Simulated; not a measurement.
**BAs2: from a guess to a relaxed structure**

Aim: relax a trial structure of BAs2 and see where it ends, then test the end with a random kick.

Computed with an electronic-structure code (DFT PBE, scalar-relativistic, plane waves, PAW, unless a step's input says otherwise).

1 further run of the same task is left out (it didn't finish).

**1. The structure to begin with**

It takes space group P4/mmm (No. 123, tetragonal). Conventional cell: a = 2.932 Å, b = 2.932 Å, c = 6.049 Å, α = 90.00°, β = 90.00°, γ = 90.00°. B (site symmetry 4/mmm) has 8 As at 2.74 Å and 4 B at 2.93 Å in its first shell of neighbours. Around As (site symmetry 4mm) lie 1 As at 2.48 Å and 4 B at 2.74 Å.

Coordinates:

```
CELL_PARAMETERS angstrom
2.93186 0.00000 0.00000
0.00000 2.93186 0.00000
0.00000 0.00000 6.04917
ATOMIC_POSITIONS crystal
B 0.00000 0.00000 0.00000
As 0.50000 0.50000 0.29500
As 0.50000 0.50000 0.70500
```

A structure generator made this guess: species swapped into a database cell of Ga2Cu (P4/mmm, No. 123), with As on the Ga sites and B on the Cu sites. Lengths come from tabulated atomic sizes and are only a guess.

**2. The guess as it stands, on a coarse mesh**

The input, input.yaml:

```yaml
crystal:
  lattice:
    - [2.93186145, 0.0, 0.0]
    - [0.0, 2.93186145, 0.0]
    - [0.0, 0.0, 6.04916613]
  atoms:
    - { symbol: B, position: [0.0, 0.0, 0.0] }
    - { symbol: As, position: [0.5, 0.5, 0.29499999] }
    - { symbol: As, position: [0.5, 0.5, 0.70500001] }
basis:
  ecutwfc: 420
kpoints:
  mp_grid: { grid: [6, 6, 4] }
hamiltonian:
  xc: pbe
scf:
  occupations: { method: gaussian, width: 0.1 }
  lower_state_search: "off"
output:
  forces: true
  stress: true
  eigenvalues: true
```

Started as:

```console
> dft run input.yaml --threads 1 --pin off --max-ram 2560MiB --backend cpu --events-out ev --progress --plain --runs-dir out
```

What it wrote, cut to the lines that bear on the results:

```text
Warning: RAYON_NUM_THREADS=1 ignored (pool sized by the plan → 1); use --threads N
[...]
Pseudopotentials: kind: paw
Pseudopotential: B, paw, valence charge 3, recommended cutoff 420 eV (normal), B.paw
Pseudopotential: As, paw, valence charge 15, recommended cutoff 420 eV (normal), As.paw
Functional definition: PBE
[...]
Crystal: 3 atoms, lattice volume = 51.997 Å³
Basis set: ecut = 420 eV, 985 PW (Γ), exchange–correlation on 40×40×90 points (8 copies of the dense FFT grid, shifted against one another)
Bands: 21, of which v1, the nominal top of the filled ones, is band 17 counted from 1 (16 counted from 0)
Symmetry: 16 space group operations
Space group: P4/mmm (ITA 123), of the structure as read, at distance tolerance 3.7e-5 Å
[...]
SCF iter   6: F=-9864.283350 eV  HF=-9864.283350 eV  |F-HF|=2.42e-9  |Δ(HF+E_count)|=   3.82e-7  Δρ=3.83e-6  dr2=6.19e-9  ethr=3.03e-10  ⟨swp⟩=5.8  Hψ=2592  notcnv=0
[...]
SCF converged after 6 iterations
Free energy (F): -9864.283350 eV
[...]
E sigma→0 (E₀):  -9864.281422 eV
Entropy (-TS):   -0.003857 eV (-1.286 meV/atom)
Fermi energy:    10.207652 eV
[...]
--- Forces (eV/Å), atoms counted from 1 ---
  atom   1  B     -0.00000000     0.00000000     0.00000000
  atom   2  As     0.00000000     0.00000000    -1.62850907
  atom   3  As     0.00000000     0.00000000     1.62850907
[...]
--- Stress (GPa, compression-positive) ---
       -3.206620       0.000000       0.000000
        0.000000      -3.206620       0.000000
        0.000000       0.000000      -0.644336
  P = ⅓ Tr σ = -2.3525 GPa (-23.525 kbar)
--- Band table (eV; the first three rows and the last of 30) ---
[... band rows left out ...]
[...]
```

It took 3.4 s on 1 thread of Intel Xeon at 2.50GHz (Skylake/Cascade Lake), shared host; peak memory 0.34 GiB.

From the probe: pressure -2.4 GPa, largest force 1.63 eV/Å, gap on this mesh none (metal). A cheap, loose relaxation comes first.

**3. Rough relaxation on the coarse mesh**

input.yaml, as its differences from that of step 2:

```diff
@@ -22 +22,6 @@
   eigenvalues: true
+relax:
+  adjacent_minimum: "off"
+  f_tol: 0.04
+  max_steps: 70
+  cell: { stress_tol: 0.4 }
```

Started as:

```console
> dft run input.yaml --threads 1 --pin off --max-ram 2560MiB --backend cpu --events-out ev --progress --plain --runs-dir out
```

What it wrote:

```text
Warning: RAYON_NUM_THREADS=1 ignored (pool sized by the plan → 1); use --threads N
Engine: dft, x86_64-unknown-linux-gnu
[... 4 set-up lines as earlier in the session ...]
  parameter kappa = 0.804
  parameter beta = 0.06672455060314922
  exchange = pbe_x(kappa = kappa, mu = beta*pi^2/3)
  correlation = pbe_c(beta = beta)
Crystal: 3 atoms, lattice volume = 51.997 Å³
Basis set: ecut = 420 eV, 985 PW (Γ), exchange–correlation on 40×40×90 points (8 copies of the dense FFT grid, shifted against one another)
Bands: 21, of which v1, the nominal top of the filled ones, is band 17 counted from 1 (16 counted from 0)
[... 2 set-up lines as earlier in the session ...]
k-points: 30 of 144
Non-local potential: B, projectors of the file, l = 0: 2, l = 1: 2, l = 2: 1
Non-local potential: As, projectors of the file, l = 0: 2, l = 1: 2, l = 2: 3, l = 3: 1
PAW form: soft (Blöchl's): semilocal exchange-correlation on the pseudo side does not see the compensation charge
PAW one-centre angular grid: B, 110 points (default); XC on 64 Gauss nodes
PAW one-centre angular grid: As, 590 points (default); XC on 64 Gauss nodes
Initial density: superposition of atomic densities (neutral atoms: chi_scale 0, normalization atom), corrected by the library's trained network
Initial wavefunctions: pseudopotential atomic-orbital guess
Functional: x = pbe(κ = 0.804, μ = 0.2195149727645171), c = pbe(β = 0.06672455060314922)
SCF iter   1: F=—  HF=-9864.283818 eV  |F-HF|=—  |Δ(HF+E_count)|=         —  Δρ=2.28e-3  dr2=4.42e-3  ethr=1.77e-3  ⟨swp⟩=5.2  Hψ=2605  notcnv=0
preconditioner: auto → none  [insulator: Δε(μ)=0.135 eV  Ē_g=8.472 eV  σ=0.100 eV  W_gap=0.57  n_scr=16 (ndim 8)  ℏωp=18.6 eV  f_vac=0.000  D(μ)=0.77/eV (n_scr^D=2)  ε∞_Penn≈5.8]
SCF iter   2: F=—  HF=-9864.283242 eV  |F-HF|=—  |Δ(HF+E_count)|=   5.75e-4  Δρ=1.03e-3  dr2=5.30e-4  ethr=1.34e-5  ⟨swp⟩=1.6  Hψ=932  notcnv=0
SCF iter   3: F=—  HF=-9864.283311 eV  |F-HF|=—  |Δ(HF+E_count)|=   6.84e-5  Δρ=4.49e-4  dr2=1.54e-4  ethr=1.61e-6  ⟨swp⟩=2.0  Hψ=778  notcnv=0
SCF iter   4: F=—  HF=-9864.283337 eV  |F-HF|=—  |Δ(HF+E_count)|=   2.61e-5  Δρ=9.74e-5  dr2=5.84e-6  ethr=4.66e-7  ⟨swp⟩=2.0  Hψ=761  notcnv=0
SCF iter   5: F=—  HF=-9864.283350 eV  |F-HF|=—  |Δ(HF+E_count)|=   1.32e-5  Δρ=3.17e-5  dr2=2.65e-7  ethr=1.77e-8  ⟨swp⟩=2.8  Hψ=1073  notcnv=0
SCF iter   6: F=-9864.283350 eV  HF=-9864.283350 eV  |F-HF|=2.42e-9  |Δ(HF+E_count)|=   3.82e-7  Δρ=3.83e-6  dr2=6.18e-9  ethr=3.03e-10  ⟨swp⟩=5.8  Hψ=2591  notcnv=0
SCF 1 converged in 6 iterations: F = -9864.283350 eV  dr2 = 6.18e-9
relax step   1: F+E_penalty+E_count = -9864.28335016 eV  Δ(F+E_penalty+E_count) = +0.000e0 eV  max|allowed force component| = 1.629e0 eV/Å  Δτ_max = 0.0000 Å  P = -2.353 GPa  Ω = 51.997 Å³  (6 SCF iters, dr2 threshold 1.00e-7 eV, accepted)
Crystal: 3 atoms, lattice volume = 48.585 Å³
Basis set: ecut = 420 eV, 943 PW (Γ), exchange–correlation on 40×40×90 points (8 copies of the dense FFT grid, shifted against one another)
Initial density: handed on by an earlier stage of this run
Initial wavefunctions: those handed on with the density
iter 1 solved again at ethr=8.43e-4 eV; its pass at ethr=3.10e-3 eV (dr2=2.78e-1 eV) is discarded
SCF iter   1: F=—  HF=-9864.766406 eV  |F-HF|=—  |Δ(HF+E_count)|=         —  Δρ=1.46e-2  dr2=2.76e-1  ethr=8.43e-4  ⟨swp⟩=1.0  Hψ=3475  notcnv=0
preconditioner: auto → none  [insulator: Δε(μ)=0.185 eV  Ē_g=8.929 eV  σ=0.100 eV  W_gap=0.71  n_scr=16 (ndim 8)  ℏωp=19.2 eV  f_vac=0.000  D(μ)=0.70/eV (n_scr^D=2)  ε∞_Penn≈5.6]
SCF iter   2: F=—  HF=-9864.717499 eV  |F-HF|=—  |Δ(HF+E_count)|=   4.89e-2  Δρ=5.62e-3  dr2=1.92e-2  ethr=8.37e-4  ⟨swp⟩=2.0  Hψ=862  notcnv=0
SCF iter   3: F=—  HF=-9864.712988 eV  |F-HF|=—  |Δ(HF+E_count)|=   4.51e-3  Δρ=2.44e-3  dr2=9.56e-3  ethr=5.82e-5  ⟨swp⟩=2.4  Hψ=1113  notcnv=0  defer=1
SCF iter   4: F=—  HF=-9864.711423 eV  |F-HF|=—  |Δ(HF+E_count)|=   1.57e-3  Δρ=5.74e-4  dr2=6.80e-5  ethr=2.90e-5  ⟨swp⟩=1.9  Hψ=753  notcnv=0  defer=1
SCF iter   5: F=—  HF=-9864.711492 eV  |F-HF|=—  |Δ(HF+E_count)|=   6.93e-5  Δρ=7.17e-5  dr2=1.24e-6  ethr=2.06e-7  ⟨swp⟩=2.3  Hψ=973  notcnv=0  defer=1
SCF iter   6: F=-9864.711491 eV  HF=-9864.711491 eV  |F-HF|=1.02e-7  |Δ(HF+E_count)|=   8.92e-7  Δρ=2.32e-5  dr2=1.24e-7  ethr=9.09e-10  ⟨swp⟩=6.5  Hψ=3079  notcnv=0
SCF 2 converged in 6 iterations: F = -9864.711491 eV  dr2 = 1.24e-7
relax step   2: F+E_penalty+E_count = -9864.71149145 eV  Δ(F+E_penalty+E_count) = -4.281e-1 eV  max|allowed force component| = 1.169e0 eV/Å  Δτ_max = 0.1425 Å  P = -0.819 GPa  Ω = 48.585 Å³  energy of the carried Pulay correction = +9.668e-4 eV  (6 SCF iters, dr2 threshold 3.00e-7 eV, accepted)
Crystal: 3 atoms, lattice volume = 46.819 Å³
Basis set: ecut = 420 eV, 895 PW (Γ), exchange–correlation on 40×40×90 points (8 copies of the dense FFT grid, shifted against one another)
iter 1 solved again at ethr=7.48e-4 eV; its pass at ethr=3.10e-3 eV (dr2=2.47e-1 eV) is discarded
SCF iter   1: F=—  HF=-9865.071919 eV  |F-HF|=—  |Δ(HF+E_count)|=         —  Δρ=1.31e-2  dr2=2.46e-1  ethr=7.48e-4  ⟨swp⟩=1.0  Hψ=3764  notcnv=0
preconditioner: auto → Kerker (q_TF=auto, 2.574 Å⁻¹)  [metal: Δε(μ)=0.062 eV  Ē_g=9.428 eV  σ=0.100 eV  W_gap=0.34  n_scr=16 (ndim 8)  ℏωp=19.6 eV  f_vac=0.005  D(μ)=2.04/eV (n_scr^D=16)]
SCF iter   2: F=—  HF=-9865.040037 eV  |F-HF|=—  |Δ(HF+E_count)|=   3.19e-2  Δρ=6.17e-3  dr2=6.10e-2  ethr=7.45e-4  ⟨swp⟩=2.0  Hψ=780  notcnv=0
SCF iter   3: F=—  HF=-9865.031334 eV  |F-HF|=—  |Δ(HF+E_count)|=   8.70e-3  Δρ=1.94e-3  dr2=5.29e-3  ethr=1.85e-4  ⟨swp⟩=1.9  Hψ=756  notcnv=0
SCF iter   4: F=—  HF=-9865.030833 eV  |F-HF|=—  |Δ(HF+E_count)|=   5.01e-4  Δρ=8.60e-4  dr2=7.89e-4  ethr=1.60e-5  ⟨swp⟩=2.0  Hψ=1108  notcnv=0
SCF iter   5: F=—  HF=-9865.030320 eV  |F-HF|=—  |Δ(HF+E_count)|=   5.13e-4  Δρ=4.61e-4  dr2=1.03e-4  ethr=2.39e-6  ⟨swp⟩=2.0  Hψ=1131  notcnv=0
SCF iter   6: F=—  HF=-9865.030397 eV  |F-HF|=—  |Δ(HF+E_count)|=   7.60e-5  Δρ=1.09e-4  dr2=5.83e-6  ethr=3.11e-7  ⟨swp⟩=2.0  Hψ=1129  notcnv=0
SCF iter   7: F=—  HF=-9865.030400 eV  |F-HF|=—  |Δ(HF+E_count)|=   3.55e-6  Δρ=3.08e-5  dr2=4.35e-7  ethr=1.77e-8  ⟨swp⟩=2.0  Hψ=1123  notcnv=0
SCF iter   8: F=-9865.030401 eV  HF=-9865.030401 eV  |F-HF|=3.06e-8  |Δ(HF+E_count)|=   7.33e-7  Δρ=7.41e-6  dr2=2.45e-8  ethr=9.09e-10  ⟨swp⟩=5.2  Hψ=2791  notcnv=0
SCF 3 converged in 8 iterations: F = -9865.030401 eV  dr2 = 2.45e-8
relax step   3: F+E_penalty+E_count = -9865.03040084 eV  Δ(F+E_penalty+E_count) = -3.189e-1 eV  max|allowed force component| = 1.110e0 eV/Å  Δτ_max = 0.1409 Å  P = +3.924 GPa  Ω = 46.819 Å³  energy of the carried Pulay correction = +1.493e-3 eV  (8 SCF iters, dr2 threshold 3.00e-7 eV, accepted)
[... from here on, the SCF cycles and remarks between the steps are left out ...]
relax step   4: F+E_penalty+E_count = -9865.32415030 eV  Δ(F+E_penalty+E_count) = -2.937e-1 eV  max|allowed force component| = 3.983e-1 eV/Å  Δτ_max = 0.1950 Å  P = +7.425 GPa  Ω = 48.789 Å³  energy of the carried Pulay correction = +9.072e-4 eV  (7 SCF iters, dr2 threshold 3.00e-7 eV, accepted)
relax step   5: F+E_penalty+E_count = -9865.46693046 eV  Δ(F+E_penalty+E_count) = -1.428e-1 eV  max|allowed force component| = 6.266e-2 eV/Å  Δτ_max = 0.0434 Å  P = +2.895 GPa  Ω = 52.033 Å³  energy of the carried Pulay correction = -9.847e-6 eV  (6 SCF iters, dr2 threshold 3.00e-7 eV, accepted)
relax step   6: F+E_penalty+E_count = -9865.51457628 eV  Δ(F+E_penalty+E_count) = -4.765e-2 eV  max|allowed force component| = 4.653e-2 eV/Å  Δτ_max = 0.0571 Å  P = +0.313 GPa  Ω = 55.440 Å³  energy of the carried Pulay correction = -9.131e-4 eV  (6 SCF iters, dr2 threshold 3.00e-7 eV, accepted)
relax step   7: F+E_penalty+E_count = -9865.52200958 eV  Δ(F+E_penalty+E_count) = -7.433e-3 eV  max|allowed force component| = 4.135e-2 eV/Å  Δτ_max = 0.0302 Å  P = -0.042 GPa  Ω = 56.886 Å³  energy of the carried Pulay correction = -1.279e-3 eV  (5 SCF iters, dr2 threshold 3.00e-7 eV, accepted)
relax step   8: F+E_penalty+E_count = -9865.52439290 eV  Δ(F+E_penalty+E_count) = -2.383e-3 eV  max|allowed force component| = 4.561e-3 eV/Å  Δτ_max = 0.0262 Å  P = -0.072 GPa  Ω = 58.053 Å³  energy of the carried Pulay correction = -1.568e-3 eV  (6 SCF iters, dr2 threshold 1.07e-7 eV, accepted)
relax step   9: F+E_penalty+E_count = -9865.52400416 eV  Δ(F+E_penalty+E_count) = +3.887e-4 eV  max|allowed force component| = 1.361e-1 eV/Å  Δτ_max = 0.0098 Å  P = -0.242 GPa  Ω = 58.614 Å³  energy of the carried Pulay correction = -1.705e-3 eV  (7 SCF iters, rejected (line search))
relax step  10: F+E_penalty+E_count = -9865.52466939 eV  Δ(F+E_penalty+E_count) = -2.765e-4 eV  max|allowed force component| = 2.996e-3 eV/Å  Δτ_max = 0.0070 Å  P = -0.013 GPa  Ω = 58.323 Å³  energy of the carried Pulay correction = -1.634e-3 eV  (6 SCF iters, accepted)
Basis set: ecut = 420 eV, 1117 PW (Γ), exchange–correlation on 48×48×90 points (8 copies of the dense FFT grid, shifted against one another)
Initial wavefunctions: pseudopotential atomic-orbital guess (no wavefunctions were taken with the density)
iter 1 solved again at ethr=5.36e-8 eV; its pass at ethr=3.10e-3 eV (dr2=1.77e-5 eV) is discarded
SCF iter   1: F=—  HF=-9865.527863 eV  |F-HF|=—  |Δ(HF+E_count)|=         —  Δρ=1.68e-4  dr2=2.27e-6  ethr=5.36e-8  ⟨swp⟩=3.2  Hψ=4394  notcnv=0
SCF iter   2: F=—  HF=-9865.527932 eV  |F-HF|=—  |Δ(HF+E_count)|=   6.94e-5  Δρ=3.00e-5  dr2=1.10e-6  ethr=6.88e-9  ⟨swp⟩=2.1  Hψ=1136  notcnv=0
SCF iter   3: F=—  HF=-9865.527931 eV  |F-HF|=—  |Δ(HF+E_count)|=   1.28e-6  Δρ=1.32e-5  dr2=1.23e-7  ethr=3.34e-9  ⟨swp⟩=2.0  Hψ=1130  notcnv=0
SCF iter   4: F=—  HF=-9865.527931 eV  |F-HF|=—  |Δ(HF+E_count)|=   1.80e-7  Δρ=3.07e-6  dr2=8.17e-9  ethr=3.73e-10  ⟨swp⟩=2.0  Hψ=1130  notcnv=0
SCF iter   5: F=-9865.527931 eV  HF=-9865.527931 eV  |F-HF|=1.91e-10  |Δ(HF+E_count)|=   4.86e-9  Δρ=1.07e-6  dr2=5.66e-10  ethr=5.82e-12  ⟨swp⟩=5.4  Hψ=2506  notcnv=0
SCF 11 converged in 5 iterations: F = -9865.527931 eV  dr2 = 5.66e-10
relax step  11: F+E_penalty+E_count = -9865.52793122 eV  Δ(F+E_penalty+E_count) = -3.262e-3 eV  max|allowed force component| = 3.180e-3 eV/Å  Δτ_max = 0.0000 Å  P = +0.062 GPa  Ω = 58.323 Å³  stress off target by 1.38e-1 GPa  SCF on the basis re-selected at this cell (its energy is not comparable with the rows above)  (5 SCF iters)
basis re-selected at this cell: Δ(F+E_penalty+E_count) = -3.262e-3 eV, ΔP = +0.075 GPa vs the last step (what re-selecting the basis moved, of the pressure what is left beyond the Pulay correction that the steps carried, after the strain that the cell walked since its last selection, with what the two solves' SCF thresholds leave and, on support functions, any second-order correction that the steps lacked; it is no measure of the basis error at this ecutwfc). The dense FFT grid was sized anew with the basis: this SCF ran on 24×24×45 points, the steps before it on 20×20×45, so part of this shift can come from that change (see relax.cell in the input reference). This SCF's stress stands 1.38e-1 GPa from its target on what of the cell is left free (relax.cell.stress_tol is 4.00e-1 GPa) and its largest allowed force component is 3.18e-3 eV/Å (relax.f_tol is 4.00e-2 eV/Å): within both
SCF converged after 5 iterations
Free energy (F): -9865.527931 eV
Harris-Foulkes:  -9865.527931 eV  (|F-HF|=1.91e-10)
Internal energy: -9865.522320 eV  (E = F + TS)
E sigma→0 (E₀):  -9865.525126 eV
Entropy (-TS):   -0.005611 eV (-1.870 meV/atom)
Fermi energy:    8.816100 eV
--- Per-component energies (eV) ---
  E_band       = -520.033712
  E_kinetic    = 247.468735
  E_local      = -4341.828489  (includes V_loc(G=0)·N_el)
  E_nonlocal   = -1328.213151
  E_hartree    = 2316.917323
  E_xc         = -189.092721
  E_vxc        = -194.613278  (∫ρ·V_xc dr)
  E_paw        = -3747.643196  (= ΣΔE_a)
  E_vpaw       = 463.318592  (= ΣTr[D̂ρ^β])
  E_aug_tail   = 0.000010  (compensation charges beyond the density's cutoff)
  E_ewald      = -2823.130832
  E_smearing   = -0.005611  (= −TS)
  E_closure    = 0.000000  (closes the sum)
  Σ components = -9865.527931   (vs F -9865.527931, Δ=0.00e0)
--- Forces (eV/Å), atoms counted from 1 ---
  atom   1  B     -0.00000000    -0.00000000     0.00000000
  atom   2  As     0.00000000     0.00000000    -0.00318011
  atom   3  As     0.00000000     0.00000000     0.00318011
  max |Σ_I F_I| component: 4.34e-19 eV/Å
--- Stress (GPa, compression-positive) ---
        0.023468       0.000000       0.000000
        0.000000       0.023468       0.000000
        0.000000       0.000000       0.138349
  P = ⅓ Tr σ = 0.0618 GPa (0.618 kbar)
--- Band table (eV; the first three rows and the last of 30) ---
  k-point 0: bands = ["-27.6636", "-27.5963", "-27.5921", "-27.5921", "-27.5892", "-27.5620", "-27.5563", "-27.5390", "-27.5390", "-27.5116", "-6.9580", "-2.9275", "2.6390", "7.1874", "7.1874", "8.9494", "9.4969", "11.9682", "11.9682", "14.1037", "14.2591"]
  k-point 1: bands = ["-27.6632", "-27.5963", "-27.5920", "-27.5920", "-27.5892", "-27.5620", "-27.5563", "-27.5391", "-27.5391", "-27.5119", "-6.9391", "-3.0426", "3.0982", "7.1966", "7.1966", "8.3682", "9.0826", "11.8978", "11.8978", "13.3982", "14.1347"]
  k-point 2: bands = ["-27.6629", "-27.5963", "-27.5920", "-27.5920", "-27.5892", "-27.5620", "-27.5563", "-27.5391", "-27.5391", "-27.5122", "-6.9197", "-3.1514", "3.6786", "7.2060", "7.2060", "7.4090", "9.0583", "11.8302", "11.8302", "13.2026", "14.1673"]
  k-point 29: bands = ["-27.6485", "-27.6019", "-27.6019", "-27.5816", "-27.5741", "-27.5503", "-27.5457", "-27.5457", "-27.5455", "-27.4947", "-2.3812", "1.1220", "1.9828", "1.9828", "3.7380", "6.2098", "6.2098", "7.3795", "8.4335", "12.5033", "12.8916"]
--- Relaxed structure (10 steps of the walk, 9 accepted, 1 SCFs on fresh bases) ---
  F+E_penalty+E_count = -9865.52793122 eV   max|allowed force component| = 3.180e-3 eV/Å   (the final SCF, on the basis selected at the relaxed cell)
  cell:  # Å, volume = 58.3229 Å³
    - [3.037859246698068, -1.3615459589185554e-33, 0.0]
    - [-1.3615459589185554e-33, 3.037859246698068, 0.0]
    - [0.0, 0.0, 6.319805668576175]
  atoms:
    - { symbol: B, position: [4.0713906522254165e-35, 4.1483707275826205e-36, 1.5294436191229173e-18] }
    - { symbol: As, position: [0.5, 0.5, 0.1888225864577373] }
    - { symbol: As, position: [0.5, 0.5, 0.8111774135422628] }
```

Run time: 49 s. Hardware: 1 thread of Intel Xeon at 2.50GHz (Skylake/Cascade Lake), shared host; peak memory 0.37 GiB.

Step by step:

| step | energy from step 1 (eV/cell) | largest force component (eV/Å) | pressure (GPa) | volume (Å³) |
| --- | --- | --- | --- | --- |
| 1 | 0.0000 | 1.6285 | -2.35 | 52.00 |
| 2 | -0.4281 | 1.1687 | -0.82 | 48.58 |
| 3 | -0.7471 | 1.1099 | 3.92 | 46.82 |
| 4 | -1.0408 | 0.3983 | 7.42 | 48.79 |
| 5 | -1.1836 | 0.0627 | 2.90 | 52.03 |
| 6 | -1.2312 | 0.0465 | 0.31 | 55.44 |
| 7 | -1.2387 | 0.0414 | -0.04 | 56.89 |
| 8 | -1.2410 | 0.0046 | -0.07 | 58.05 |
| 9 | -1.2407 | 0.1361 | -0.24 | 58.61 |
| 10 | -1.2413 | 0.0030 | -0.01 | 58.32 |
| 11 | -1.2446 | 0.0032 | 0.06 | 58.32 |

Step 1 is the start. Step 11 repeats the geometry before it on a plane-wave basis chosen anew for that cell, so its energy need not be comparable with the rows above. Step 9 was tried and not accepted.

|  | before | after | change |
| --- | --- | --- | --- |
| a (Å) | 2.932 | 3.038 | +3.6 % |
| b (Å) | 2.932 | 3.038 | +3.6 % |
| c (Å) | 6.049 | 6.320 | +4.5 % |
| volume (Å³/atom) | 17.33 | 19.44 | +12.2 % |
| shortest distance (Å) | 2.480 | 2.387 | -3.8 % |
| space group (0.01 Å) | P4/mmm | P4/mmm | same |

The end holds layers, chains or molecules that no bond joins, and this functional has no dispersion term, so the space between them comes out too large.

The run keeps the 16 symmetry operations of the start, so it could not have lowered the symmetry.

[end of part 1 of 4]
